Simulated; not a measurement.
# YRuC4N4: a trial structure relaxed, part 2 of 2

Where does this trial cell of YRuC4N4 go when cell and atoms are let free?

DFT PBE, scalar-relativistic, plane waves, PAW. Earlier steps stand in the parts before.

## Step 4: Relaxation on the finer mesh

The end of the coarse run is made exact in the group found at a tolerance of 0.06 Å and reduced to its primitive cell.

File input.yaml:

```yaml
crystal:
  lattice:
    - [6.2187114606, 0.0, 0.0]
    - [0.0, 6.2187114606, 0.0]
    - [0.0, 0.0, 6.2187114606]
  atoms:
    - { symbol: "Y", position: [0.5, 0.5, 0.5] }
    - { symbol: Ru, position: [0.0, 0.0, 0.0], spin: 0.96 }
    - { symbol: C, position: [0.1822454643, 0.1822454643, 0.1822454643] }
    - { symbol: C, position: [0.1822454643, 0.8177545357, 0.8177545357] }
    - { symbol: C, position: [0.8177545357, 0.1822454643, 0.8177545357] }
    - { symbol: C, position: [0.8177545357, 0.8177545357, 0.1822454643] }
    - { symbol: "N", position: [0.2926030206, 0.2926030206, 0.2926030206] }
    - { symbol: "N", position: [0.2926030206, 0.7073969794, 0.7073969794] }
    - { symbol: "N", position: [0.7073969794, 0.2926030206, 0.7073969794] }
    - { symbol: "N", position: [0.7073969794, 0.7073969794, 0.2926030206] }
basis:
  ecutwfc: 420
kpoints:
  mp_grid: { grid: [6, 6, 6] }
hamiltonian:
  xc: pbe
scf:
  occupations: { method: gaussian, width: 0.02 }
output:
  forces: true
  stress: true
  eigenvalues: true
  populations: true
magnetization:
  spin_polarized: true
relax:
  adjacent_minimum: "off"
  f_tol: 0.01
  max_steps: 80
  cell: { stress_tol: 0.05 }
```

The run is started by

```bash
$ dft run input.yaml --threads 1 --pin off --max-ram 2560MiB --backend cpu --events-out ev --progress --plain --runs-dir out
```

The log of the run:

```text
Warning: RAYON_NUM_THREADS=1 ignored (pool sized by the plan → 1); use --threads N
Engine: dft, x86_64-unknown-linux-gnu
Pseudopotentials: kind: paw
Pseudopotential: Y, paw, valence charge 11, recommended cutoff 420 eV (normal), Y.paw
Pseudopotential: Ru, paw, valence charge 16, recommended cutoff 420 eV (normal), Ru.paw
Pseudopotential: C, paw, valence charge 4, recommended cutoff 420 eV (normal), C.paw
Pseudopotential: N, paw, valence charge 5, recommended cutoff 420 eV (normal), N.paw
Functional definition: PBE
  parameter kappa = 0.804
  parameter beta = 0.06672455060314922
  exchange = pbe_x(kappa = kappa, mu = beta*pi^2/3)
  correlation = pbe_c(beta = beta)
Crystal: 10 atoms, lattice volume = 240.492 Å³
Basis set: ecut = 420 eV, 4697 PW (Γ), exchange–correlation on 90×90×90 points (8 copies of the dense FFT grid, shifted against one another)
Bands: 42, of which v1, the nominal top of the filled ones, is band 32 counted from 1 (31 counted from 0)
Symmetry: 24 space group operations
Space group: P-43m (ITA 215), of the structure as read, at distance tolerance 6.2e-5 Å
Magnetic group: BNS 215.70 (UNI 1572), of the structure as read, at distance tolerance 6.2e-5 Å
k-points: 20 of 216 (time reversal used)
Non-local potential: Y, projectors of the file, l = 0: 3, l = 1: 2, l = 2: 2, l = 3: 1
Non-local potential: Ru, projectors of the file, l = 0: 3, l = 1: 2, l = 2: 2, l = 3: 1
Non-local potential: C, projectors of the file, l = 0: 2, l = 1: 2, l = 2: 1
Non-local potential: N, projectors of the file, l = 0: 2, l = 1: 2, l = 2: 1
PAW form: soft (Blöchl's): semilocal exchange-correlation on the pseudo side does not see the compensation charge
PAW one-centre angular grid: Y, 590 points (default); XC on 64 Gauss nodes
PAW one-centre angular grid: Ru, 590 points (default); XC on 64 Gauss nodes
PAW one-centre angular grid: C, 110 points (default); XC on 64 Gauss nodes
PAW one-centre angular grid: N, 110 points (default); XC on 64 Gauss nodes
Initial density: superposition of atomic densities (chi_scale 0.1, normalization cell, long waves kept (reshape's long-wave potential 0.03 eV rms))
Starting moments: Σ|m| = 0.96 μB on 1 of 10 sites
Initial wavefunctions: pseudopotential atomic-orbital guess
Functional: x = pbe(κ = 0.804, μ = 0.2195149727645171), c = pbe(β = 0.06672455060314922)
SCF iter   1: F=—  HF=-12271.121780 eV  |F-HF|=—  |Δ(HF+E_count)|=         —  Δρ=4.26e-2 (↑4.26e-2 ↓4.25e-2)  dr2=1.60e1  dr2_m=1.64e-1  M=2.429 μB ∫|m|=2.429 μB  β_m=0.30  ethr=3.10e-3  ⟨swp⟩=5.2  Hψ=6403  notcnv=0  defer=27
Mixer restart at iter 1: flushing history
preconditioner: auto → none  [metal: Δε(μ)=0.006 eV  Ē_g=8.209 eV  σ=0.020 eV  W_gap=0.16  n_scr=32 (ndim 8)  ℏωp=15.0 eV  f_vac=0.189  D(μ)=15.65/eV (n_scr^D=170)  sad-step TF]
SCF iter   2: F=—  HF=-12268.288650 eV  |F-HF|=—  |Δ(HF+E_count)|=    2.83e0  Δρ=2.86e-2 (↑2.78e-2 ↓2.86e-2)  dr2=6.26e0  dr2_m=1.77e-1  M=2.838 μB ∫|m|=2.839 μB  β_m=0.51  ethr=3.10e-3  ⟨swp⟩=2.1  Hψ=3217  notcnv=0  defer=157
SCF iter   3: F=—  HF=-12266.773706 eV  |F-HF|=—  |Δ(HF+E_count)|=    1.51e0  Δρ=1.50e-2 (↑1.50e-2 ↓1.38e-2)  dr2=3.88e0  dr2_m=8.82e-3  M=3.000 μB ∫|m|=3.007 μB  β_m=0.44  ethr=3.10e-3  ⟨swp⟩=3.0  Hψ=3634  notcnv=0  defer=159
SCF iter   4: F=—  HF=-12266.264768 eV  |F-HF|=—  |Δ(HF+E_count)|=   5.09e-1  Δρ=4.97e-3 (↑4.88e-3 ↓4.97e-3)  dr2=2.73e-1  dr2_m=6.50e-3  M=3.000 μB ∫|m|=3.016 μB  β_m=0.44  ethr=3.10e-3  ⟨swp⟩=3.1  Hψ=3047  notcnv=0  defer=155
SCF iter   5: F=—  HF=-12266.267722 eV  |F-HF|=—  |Δ(HF+E_count)|=         —  Δρ=2.18e-3 (↑2.18e-3 ↓1.74e-3)  dr2=2.55e-2  dr2_m=1.82e-3  M=3.000 μB ∫|m|=3.017 μB  β_m=0.44  ethr=4.34e-4  ⟨swp⟩=2.6  Hψ=3104  notcnv=0  defer=156
Mixer restart at iter 5: flushing history
SCF iter   6: F=—  HF=-12266.276226 eV  |F-HF|=—  |Δ(HF+E_count)|=   8.50e-3  Δρ=1.32e-3 (↑9.20e-4 ↓1.32e-3)  dr2=7.43e-3  dr2_m=8.69e-4  M=3.000 μB ∫|m|=3.021 μB  β_m=0.49  ethr=4.04e-5  ⟨swp⟩=2.0  Hψ=2808  notcnv=0  defer=156
SCF iter   7: F=—  HF=-12266.281412 eV  |F-HF|=—  |Δ(HF+E_count)|=   5.19e-3  Δρ=7.58e-4 (↑7.58e-4 ↓4.81e-4)  dr2=2.34e-3  dr2_m=3.65e-4  M=3.000 μB ∫|m|=3.023 μB  β_m=0.56  ethr=1.18e-5  ⟨swp⟩=2.0  Hψ=2736  notcnv=0  defer=156
SCF iter   8: F=—  HF=-12266.283193 eV  |F-HF|=—  |Δ(HF+E_count)|=   1.78e-3  Δρ=2.04e-4 (↑2.04e-4 ↓1.63e-4)  dr2=2.73e-4  dr2_m=4.52e-5  M=3.000 μB ∫|m|=3.026 μB  β_m=0.53  ethr=3.72e-6  ⟨swp⟩=2.0  Hψ=2721  notcnv=0  defer=156
SCF iter   9: F=—  HF=-12266.283203 eV  |F-HF|=—  |Δ(HF+E_count)|=   9.89e-6  Δρ=1.57e-4 (↑1.19e-4 ↓1.57e-4)  dr2=1.12e-4  dr2_m=2.98e-5  M=3.000 μB ∫|m|=3.026 μB  β_m=0.51  ethr=4.33e-7  ⟨swp⟩=2.0  Hψ=2393  notcnv=0  defer=156
SCF iter  10: F=—  HF=-12266.283239 eV  |F-HF|=—  |Δ(HF+E_count)|=   3.56e-5  Δρ=9.03e-5 (↑9.03e-5 ↓7.21e-5)  dr2=2.11e-5  dr2_m=1.20e-5  M=3.000 μB ∫|m|=3.027 μB  β_m=0.51  ethr=1.78e-7  ⟨swp⟩=2.0  Hψ=2473  notcnv=0  defer=156
SCF iter  11: F=—  HF=-12266.283237 eV  |F-HF|=—  |Δ(HF+E_count)|=   1.57e-6  Δρ=3.14e-5 (↑3.10e-5 ↓3.14e-5)  dr2=7.60e-7  dr2_m=2.07e-6  M=3.000 μB ∫|m|=3.028 μB  β_m=0.69  ethr=3.35e-8  ⟨swp⟩=2.0  Hψ=2538  notcnv=0  defer=156
SCF iter  12: F=—  HF=-12266.283238 eV  |F-HF|=—  |Δ(HF+E_count)|=   1.14e-6  Δρ=8.21e-6 (↑8.21e-6 ↓4.53e-6)  dr2=9.60e-8  dr2_m=7.83e-8  M=3.000 μB ∫|m|=3.028 μB  β_m=0.78  ethr=1.21e-9  ⟨swp⟩=3.0  Hψ=3809  notcnv=0  defer=156
SCF iter  13: F=—  HF=-12266.283238 eV  |F-HF|=—  |Δ(HF+E_count)|=   1.40e-7  Δρ=9.91e-7 (↑9.91e-7 ↓4.70e-7)  dr2=1.27e-9  dr2_m=1.07e-9  M=3.000 μB ∫|m|=3.028 μB  β_m=0.83  ethr=1.52e-10  ⟨swp⟩=2.0  Hψ=2620  notcnv=0  defer=156
SCF iter  14: F=-12266.283238 eV  HF=-12266.283238 eV  |F-HF|=5.51e-10  |Δ(HF+E_count)|=   2.51e-9  Δρ=2.21e-7 (↑1.59e-7 ↓2.21e-7)  dr2=6.32e-10  dr2_m=2.45e-11  M=3.000 μB ∫|m|=3.028 μB  ethr=2.02e-12  ⟨swp⟩=9.6  Hψ=7717  notcnv=0
SCF 1 converged in 14 iterations: F = -12266.283238 eV  dr2 = 6.32e-10
relax step   1: F+E_penalty+E_count = -12266.28323821 eV  Δ(F+E_penalty+E_count) = +0.000e0 eV  max|allowed force component| = 2.158e-2 eV/Å  Δτ_max = 0.0000 Å  P = +0.176 GPa  Ω = 240.492 Å³  (14 SCF iters, dr2 threshold 1.00e-7 eV, accepted)
[... 18 lines left out ...]
relax step   2: F+E_penalty+E_count = -12266.28236077 eV  Δ(F+E_penalty+E_count) = +8.774e-4 eV  max|allowed force component| = 1.569e-2 eV/Å  Δτ_max = 0.0021 Å  P = -0.009 GPa  Ω = 241.361 Å³  energy of the carried Pulay correction = -1.329e-3 eV  (9 SCF iters, dr2 threshold 7.72e-8 eV, accepted)
[... 13 lines left out ...]
relax step   3: F+E_penalty+E_count = -12266.28249245 eV  Δ(F+E_penalty+E_count) = -1.317e-4 eV  max|allowed force component| = 4.199e-3 eV/Å  Δτ_max = 0.0015 Å  P = -0.008 GPa  Ω = 241.351 Å³  energy of the carried Pulay correction = -1.313e-3 eV  (8 SCF iters, dr2 threshold 1.54e-8 eV, accepted)
[... 12 lines left out ...]
relax step   4: F+E_penalty+E_count = -12266.28388704 eV  Δ(F+E_penalty+E_count) = -1.395e-3 eV  max|allowed force component| = 4.254e-3 eV/Å  Δτ_max = 0.0000 Å  P = +0.000 GPa  Ω = 241.351 Å³  stress off target by 1.50e-4 GPa  SCF on the basis re-selected at this cell (its energy is not comparable with the rows above)  (7 SCF iters)
basis re-selected at this cell: Δ(F+E_penalty+E_count) = -1.395e-3 eV, ΔP = +0.008 GPa vs the last step (what re-selecting the basis moved, of the pressure what is left beyond the Pulay correction that the steps carried, after the strain that the cell walked since its last selection, with what the two solves' SCF thresholds leave and, on support functions, any second-order correction that the steps lacked; it is no measure of the basis error at this ecutwfc). This SCF's stress stands 1.50e-4 GPa from its target on what of the cell is left free (relax.cell.stress_tol is 5.00e-2 GPa) and its largest allowed force component is 4.25e-3 eV/Å (relax.f_tol is 1.00e-2 eV/Å): within both
SCF converged after 7 iterations
Magnetization: 3.0000 μB (33.0000 up, 30.0000 down)
Absolute magnetization: 3.0286 μB (∫|ρ↑−ρ↓|, with the PAW one-centre terms)
Spin contamination: 0.0051 ħ² per cell (⟨S²⟩ above its minimum at these occupations)
Per-site moments (μB) at R_I (Å): [(0.027038077260442363, 0.9228124244270397), (0.8796408456070398, 0.8110531617197924), (0.01722115745793457, 0.49031890746843165), (0.017221157457934604, 0.49031890746843215), (0.017221157457934577, 0.49031890746843215), (0.017221157457934577, 0.49031890746843215), (0.05771849230928337, 0.49031890746843165), (0.05771849230928343, 0.49031890746843215), (0.0577184923092834, 0.49031890746843215), (0.057718492309283394, 0.49031890746843215)]
Free energy (F): -12266.283887 eV
Harris-Foulkes:  -12266.283887 eV  (|F-HF|=5.28e-11)
Internal energy: -12266.283887 eV  (E = F + TS)
E sigma→0 (E₀):  -12266.283887 eV
Fermi energy:    1.897795 eV
--- Per-component energies (eV) ---
  E_band       = -834.700865
  E_kinetic    = 1671.807436
  E_local      = -6661.070964  (includes V_loc(G=0)·N_el)
  E_nonlocal   = 693.408821
  E_hartree    = 2400.435732
  E_xc         = -782.828405
  E_vxc        = -962.279236  (∫ρ·V_xc dr)
  E_paw        = -7191.956882  (= ΣΔE_a)
  E_vpaw       = -377.439020  (= ΣTr[D̂ρ^β])
  E_aug_tail   = 0.000269  (compensation charges beyond the density's cutoff)
  E_ewald      = -2396.079894
  E_smearing   = -0.000000  (= −TS)
  E_closure    = -0.000000  (closes the sum)
  Σ components = -12266.283887   (vs F -12266.283887, Δ=0.00e0)
--- Forces (eV/Å), atoms counted from 1 ---
  atom   1  Y     -0.00000000    -0.00000000     0.00000000
  atom   2  Ru     0.00000000    -0.00000000     0.00000000
  atom   3  C      0.00352230     0.00352230     0.00352230
  atom   4  C      0.00352230    -0.00352230    -0.00352230
  atom   5  C     -0.00352230     0.00352230    -0.00352230
  atom   6  C     -0.00352230    -0.00352230     0.00352230
  atom   7  N     -0.00425441    -0.00425441    -0.00425441
  atom   8  N     -0.00425441     0.00425441     0.00425441
  atom   9  N      0.00425441    -0.00425441     0.00425441
  atom  10  N      0.00425441     0.00425441    -0.00425441
  max |Σ_I F_I| component: 1.13e-17 eV/Å
--- Stress (GPa, compression-positive) ---
        0.000150      -0.000000       0.000000
       -0.000000       0.000150       0.000000
        0.000000       0.000000       0.000150
  P = ⅓ Tr σ = 0.0001 GPa (0.001 kbar)
--- Band table (eV; the first three rows and the last of 40) ---
  k-point 0 ↑: bands = ["-71.4135", "-41.4666", "-41.4666", "-41.4666", "-41.0744", "-21.2023", "-21.2023", "-21.2023", "-16.1922", "-16.0675", "-16.0675", "-16.0675", "-6.3994", "-5.8134", "-5.8134", "-5.8134", "-4.0197", "-3.6414", "-3.6414", "-3.6414", "-3.2273", "-3.2273", "-2.5019", "-2.5019", "-2.5019", "-2.2968", "-2.2968", "-2.2968", "-0.1018", "-0.1018", "1.4800", "1.4800", "1.4800", "4.3881", "4.3881", "4.8663", "4.8663", "4.8663", "5.5961", "6.0295", "6.0295", "6.0295"]
[... 3 lines left out ...]
--- Relaxed structure (3 steps of the walk, 3 accepted, 1 SCFs on fresh bases) ---
  F+E_penalty+E_count = -12266.28388704 eV   max|allowed force component| = 4.254e-3 eV/Å   (the final SCF, on the basis selected at the relaxed cell)
  cell:  # Å, volume = 241.3508 Å³
    - [6.226101896320797, -3.209883240645393e-35, -3.2098832406453934e-35]
    - [-1.2839532962581572e-34, 6.226101896320797, 5.496925049605235e-34]
    - [-3.2098832406453934e-35, 5.456801509097168e-34, 6.226101896320797]
  atoms:
    - { symbol: Y, position: [0.5, 0.5, 0.5] }
    - { symbol: Ru, position: [1.0460708904293616e-20, 6.97380593619565e-21, -3.486902968097829e-21] }
    - { symbol: C, position: [0.18232596352685634, 0.18232596352685634, 0.18232596352685634] }
    - { symbol: C, position: [0.18232596352685634, 0.8176740364731436, 0.8176740364731436] }
    - { symbol: C, position: [0.8176740364731436, 0.18232596352685634, 0.8176740364731436] }
    - { symbol: C, position: [0.8176740364731436, 0.8176740364731436, 0.18232596352685634] }
    - { symbol: N, position: [0.29255038710231496, 0.29255038710231496, 0.29255038710231496] }
    - { symbol: N, position: [0.29255038710231496, 0.7074496128976848, 0.7074496128976848] }
    - { symbol: N, position: [0.7074496128976848, 0.29255038710231496, 0.7074496128976848] }
    - { symbol: N, position: [0.7074496128976848, 0.7074496128976848, 0.29255038710231496] }
--- Löwdin populations: 10 sites ---
  site symbol       q [e]    m [muB]
     0      Y      9.6952     0.1229
     1     Ru     15.3007     1.3764
     2      C      4.0467     0.1922
     3      C      4.0467     0.1922
     4      C      4.0467     0.1922
     5      C      4.0467     0.1922
     6      N      5.3119     0.1463
     7      N      5.3119     0.1463
     8      N      5.3119     0.1463
     9      N      5.3119     0.1463
  spilling = 0.009043 (of n_electrons = 63.000000)
```

Wall time 2.2 min (1 thread of Intel Xeon at 2.80GHz (Skylake/Cascade Lake), shared host); peak memory 0.73 GiB.

The steps of the relaxation:

| step | E - E(step 1) (eV/cell) | largest force component (eV/Å) | pressure (GPa) | volume (Å³) |
| --- | --- | --- | --- | --- |
| 1 | 0.0000 | 0.0216 | 0.18 | 240.49 |
| 2 | 0.0009 | 0.0157 | -0.01 | 241.36 |
| 3 | 0.0007 | 0.0042 | -0.01 | 241.35 |
| 4 | -0.0006 | 0.0043 | 0.00 | 241.35 |

Step 1 is the start. Step 4 repeats the geometry before it on a plane-wave basis chosen anew for that cell, so its energy need not be comparable with the rows above.

|  | before | after | change |
| --- | --- | --- | --- |
| a (Å) | 6.219 | 6.226 | +0.1 % |
| b (Å) | 6.219 | 6.226 | +0.1 % |
| c (Å) | 6.219 | 6.226 | +0.1 % |
| volume (Å³/atom) | 24.05 | 24.14 | +0.4 % |
| shortest distance (Å) | 1.189 | 1.189 | 0.0 % |
| space group (0.01 Å) | P-43m | P-43m | same |

Forces and stress were held to the start's 24 operations: a distortion of lower symmetry was not tested.

By site:

```csv
atom,moment in the atom's sphere (μB),Löwdin electrons
Y1,0.03,9.70
Ru2,0.88,15.30
C3,0.02,4.05
C4,0.02,4.05
C5,0.02,4.05
C6,0.02,4.05
N7,0.06,5.31
N8,0.06,5.31
N9,0.06,5.31
N10,0.06,5.31
```

The Löwdin counts miss 0.57 of the 63 electrons, which the atomic orbitals do not span, so they are no charges.

## Step 5: What came out

This closing draws on all 2 parts. Changes of volume or cell count from the first structure of part 1.

```
                                                              quantity                                                                      value
                                symmetry at the end (tolerance 0.02 Å)                                                space group P-43m (No. 215)
                                                     conventional cell  a = 6.226 Å, b = 6.226 Å, c = 6.226 Å, α = 90.00°, β = 90.00°, γ = 90.00°
                                                                volume                                                              24.14 Å³/atom
energy over the elements (uncorrected; H, N, O, F and Cl as molecules)                                                              +0.09 eV/atom
                                                       gap on the mesh                                                                    0.49 eV
                                                          total moment                                                               3.00 μB/cell
```

In words: The space group P-43m (No. 215) is kept, and the volume per atom grows by 6.7 % from the first guess. With a positive formation energy it can't be a ground state. No finished test with a distortion of lower symmetry is shown, so the end may be a saddle point. Other magnetic orders were not searched.
